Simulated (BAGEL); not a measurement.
**UHF/def2-SVP (density fitting with qzvpp-jkfit) run of C2H3ClNSi (SMILES N#C[SiH]CCl)**

What is the energy change on altering one bond length of C2H3ClNSi at UHF/def2-SVP (density fitting with qzvpp-jkfit)? 

Program for the calculation: BAGEL 1.2.2.

30 further runs of the same task are left out: 30 set aside as unsound or not needed.

## 1. The system as given

C2H3ClNSi: 8 atoms, total charge 0, spin state doublet. As SMILES, `N#C[SiH]CCl`. The shape is that of a GFN2-xTB optimisation. This is one conformer, not always the lowest.

Bond lengths: N1–C2 1.154 Å, C2–Si3 1.832 Å, Si3–C4 1.904 Å, C4–Cl5 1.795 Å, Si3–H6 1.449 Å, C4–H7 1.088 Å, C4–H8 1.090 Å. Angles: N1–C2–Si3 173.8°, C2–Si3–C4 111.8°, Si3–C4–Cl5 107.9°, C2–Si3–H6 116.3°, C4–Si3–H6 115.9°, Si3–C4–H7 113.8°, Si3–C4–H8 112.5°, Cl5–C4–H7 107.2°, Cl5–C4–H8 106.7°, H7–C4–H8 108.5°.

## 2. The energy at UHF/def2-SVP (density fitting with qzvpp-jkfit)

The input, input.json:

```json
{ "bagel": [

{
  "title": "molecule",
  "basis": "svp",
  "df_basis": "qzvpp-jkfit",
  "angstrom": true,
  "geometry": [
    { "atom": "N", "xyz": [       1.922990,      -1.692910,       1.779690 ] },
    { "atom": "C", "xyz": [       1.292430,      -0.849120,       1.309470 ] },
    { "atom": "Si", "xyz": [       0.463450,       0.572620,       0.504110 ] },
    { "atom": "C", "xyz": [      -0.639330,       0.020170,      -0.946490 ] },
    { "atom": "Cl", "xyz": [      -1.366650,       1.489440,      -1.676580 ] },
    { "atom": "H", "xyz": [      -0.106860,       1.568220,       1.389650 ] },
    { "atom": "H", "xyz": [      -0.098880,      -0.497430,      -1.735830 ] },
    { "atom": "H", "xyz": [      -1.467140,      -0.610980,      -0.624020 ] }
  ]
},

{
  "title": "uhf",
  "nopen": 1
},

{
  "title": "print",
  "file": "orbitals.molden",
  "orbitals": true
}

]}
```

Started as:

```
BAGEL_NUM_THREADS=1 BAGEL input.json > input.out
```

The log of the run:

```text
* using 1 threads per process

  ===============================================================
  ===============================================================

  *** Geometry ***

  { "atom" : "N", "xyz" : [      3.633924,     -3.199136,      3.363127 ] },
  { "atom" : "C", "xyz" : [      2.442339,     -1.604604,      2.474540 ] },
  { "atom" : "Si", "xyz" : [      0.875794,      1.082095,      0.952630 ] },
  { "atom" : "C", "xyz" : [     -1.208159,      0.038116,     -1.788607 ] },
  { "atom" : "Cl", "xyz" : [     -2.582594,      2.814634,     -3.168277 ] },
  { "atom" : "H", "xyz" : [     -0.201936,      2.963506,      2.626058 ] },
  { "atom" : "H", "xyz" : [     -0.186856,     -0.940006,     -3.280243 ] },
  { "atom" : "H", "xyz" : [     -2.772493,     -1.154585,     -1.179227 ] },

  Number of auxiliary basis functions:      537

  Since a DF basis is specified, we compute 2- and 3-index integrals:
    o Being stored without compression. Storage requirement is 0.037 GB

  Number of basis functions:       93
  Number of electrons      :       53

    * METHOD: MOLECULE                             0.27

  *** Open-shell HF ***

  === Nuclear Repulsion ===
   225.2110681707

      * DIIS with orbital gradients will be used.

  === UHF iteration (svp) ===
      0       -879.74994586          0.03088323           0.23
      1       -879.85999153          0.02831748           0.22
      2       -879.88585923          0.02536167           0.22
      3       -879.97933493          0.00196259           0.22
      4       -879.98107801          0.00074211           0.22
      5       -879.98158443          0.00022507           0.23
      6       -879.98175602          0.00009022           0.23
      7       -879.98185506          0.00005616           0.23
      8       -879.98193233          0.00004631           0.23
      9       -879.98205853          0.00003547           0.23
     10       -879.98219577          0.00002518           0.24
     11       -879.98227752          0.00001847           0.24
     12       -879.98235861          0.00001269           0.24
     13       -879.98240095          0.00000703           0.24
     14       -879.98242014          0.00000457           0.23
     15       -879.98243213          0.00000359           0.24
     16       -879.98244426          0.00000287           0.22
     17       -879.98245189          0.00000243           0.21
     18       -879.98245558          0.00000188           0.23
     19       -879.98245840          0.00000101           0.22
     20       -879.98245844          0.00000072           0.21
     21       -879.98245841          0.00000062           0.23
     22       -879.98245842          0.00000048           0.22
     23       -879.98245845          0.00000034           0.22
     24       -879.98245846          0.00000021           0.22
     25       -879.98245843          0.00000012           0.22
     26       -879.98245844          0.00000011           0.23
     27       -879.98245845          0.00000008           0.23
     28       -879.98245846          0.00000004           0.22
     29       -879.98245846          0.00000003           0.23
     30       -879.98245846          0.00000002           0.22
     31       -879.98245846          0.00000001           0.22
     32       -879.98245846          0.00000001           0.23
    * SCF iteration converged.

    * S^2 (UHF) is 0.8304

    * Permanent dipole moment:
           (    0.569885,    -0.328905,     0.333024) a.u.

    * METHOD: UHF                                  7.70

    * METHOD: PRINT                                0.01

  ===============================================================
```

Run time: 8.4 s. Hardware: 1 thread of Arm Neoverse V2, shared host; peak memory 0.14 GiB.

## 3. The distorted shape at the same level

The input, job.json:

```json
{ "bagel" : [

{
  "title" : "molecule",
  "basis" : "svp",
  "df_basis" : "qzvpp-jkfit",
  "angstrom" : true,
  "geometry" : [
    { "atom" : "N", "xyz" : [       1.652777,      -1.434121,       2.174343 ] },
    { "atom" : "C", "xyz" : [       1.022217,      -0.590331,       1.704123 ] },
    { "atom" : "Si", "xyz" : [       0.193237,       0.831409,       0.898763 ] },
    { "atom" : "C", "xyz" : [      -0.909543,       0.278959,      -0.551837 ] },
    { "atom" : "Cl", "xyz" : [      -1.636863,       1.748229,      -1.281927 ] },
    { "atom" : "H", "xyz" : [      -0.377073,       1.827009,       1.784303 ] },
    { "atom" : "H", "xyz" : [      -0.098880,      -0.497430,      -1.735830 ] },
    { "atom" : "H", "xyz" : [      -1.737353,      -0.352191,      -0.229367 ] }
  ]
},

{
  "title" : "uhf",
  "nopen" : 1
},

{
  "title" : "print",
  "file" : "orbitals.molden",
  "orbitals" : true
}

]}
```

Started as:

```
BAGEL_NUM_THREADS=1 BAGEL job.json > job.out
```

The log of the run:

```text
* using 1 threads per process

  ===============================================================
  ===============================================================

  *** Geometry ***

  { "atom" : "N", "xyz" : [      3.123296,     -2.710096,      4.108913 ] },
  { "atom" : "C", "xyz" : [      1.931710,     -1.115564,      3.220326 ] },
  { "atom" : "Si", "xyz" : [      0.365165,      1.571135,      1.698416 ] },
  { "atom" : "C", "xyz" : [     -1.718787,      0.527156,     -1.042821 ] },
  { "atom" : "Cl", "xyz" : [     -3.093223,      3.303674,     -2.422491 ] },
  { "atom" : "H", "xyz" : [     -0.712565,      3.452547,      3.371844 ] },
  { "atom" : "H", "xyz" : [     -0.186856,     -0.940006,     -3.280243 ] },
  { "atom" : "H", "xyz" : [     -3.283121,     -0.665545,     -0.433441 ] },

  Number of auxiliary basis functions:      537

  Since a DF basis is specified, we compute 2- and 3-index integrals:
    o Being stored without compression. Storage requirement is 0.037 GB

  Number of basis functions:       93
  Number of electrons      :       53

    * METHOD: MOLECULE                             0.28

  *** Open-shell HF ***

  === Nuclear Repulsion ===
   223.0945747228

      * DIIS with orbital gradients will be used.

  === UHF iteration (svp) ===
      0       -879.66081766          0.03055681           0.23
      1       -879.77103956          0.02852830           0.23
      2       -879.79801934          0.02557801           0.22
      3       -879.89360795          0.00203884           0.23
      4       -879.89557465          0.00080209           0.23
      5       -879.89615596          0.00025071           0.22
      6       -879.89633762          0.00012034           0.23
      7       -879.89642023          0.00007582           0.23
      8       -879.89649873          0.00005170           0.22
      9       -879.89659336          0.00004078           0.23
     10       -879.89670027          0.00003415           0.23
     11       -879.89683959          0.00002383           0.23
     12       -879.89692885          0.00001686           0.23
     13       -879.89701052          0.00001095           0.23
     14       -879.89705493          0.00000673           0.23
     15       -879.89707243          0.00000519           0.23
     16       -879.89708523          0.00000467           0.23
     17       -879.89710003          0.00000419           0.23
     18       -879.89711182          0.00000386           0.22
     19       -879.89712347          0.00000345           0.23
     20       -879.89713303          0.00000309           0.23
     21       -879.89713632          0.00000291           0.22
     22       -879.89713801          0.00000278           0.23
     23       -879.89714259          0.00000286           0.23
     24       -879.89714440          0.00000277           0.23
     25       -879.89714421          0.00000273           0.23
     26       -879.89714815          0.00000269           0.23
[... 31 lines of this table left out ...]
     58       -879.89718496          0.00000019           0.24
     59       -879.89718498          0.00000016           0.23
     60       -879.89718500          0.00000010           0.22
     61       -879.89718500          0.00000008           0.22
     62       -879.89718501          0.00000006           0.21
     63       -879.89718501          0.00000004           0.22
     64       -879.89718501          0.00000002           0.22
     65       -879.89718501          0.00000002           0.22
     66       -879.89718501          0.00000001           0.23
     67       -879.89718501          0.00000001           0.21
     68       -879.89718501          0.00000001           0.22
     69       -879.89718501          0.00000001           0.23
     70       -879.89718501          0.00000001           0.22
    * SCF iteration converged.

    * S^2 (UHF) is 0.8663

    * Permanent dipole moment:
           (    0.631201,    -0.450623,     0.265762) a.u.

    * METHOD: UHF                                 16.40

    * METHOD: PRINT                                0.01

  ===============================================================
```

Run time: 17 s. Hardware: 1 thread of Arm Neoverse V2, shared host; peak memory 0.15 GiB.

## 4. What came out

Level: UHF/def2-SVP (density fitting with qzvpp-jkfit).

```
                                                         quantity          value
                                        first shape: total energy  -879.98246 Eh
                                       first shape: dipole moment         1.87 D
                                                first shape: ⟨S²⟩          0.830
                                    distorted shape: total energy  -879.89719 Eh
                                   distorted shape: dipole moment         2.08 D
                                            distorted shape: ⟨S²⟩          0.866
energy change with the C4–H7 bond stretched from 1.088 to 1.632 Å       2.320 eV
```

With the C4–H7 bond stretched from 1.088 to 1.632 Å the energy rises by 2.32 eV (224 kJ/mol). The first shape isn't relaxed at this level, so the change isn't measured from a minimum. ⟨S²⟩ (distorted shape) is 0.87 where a pure doublet has 0.75: the reference is spin-contaminated.
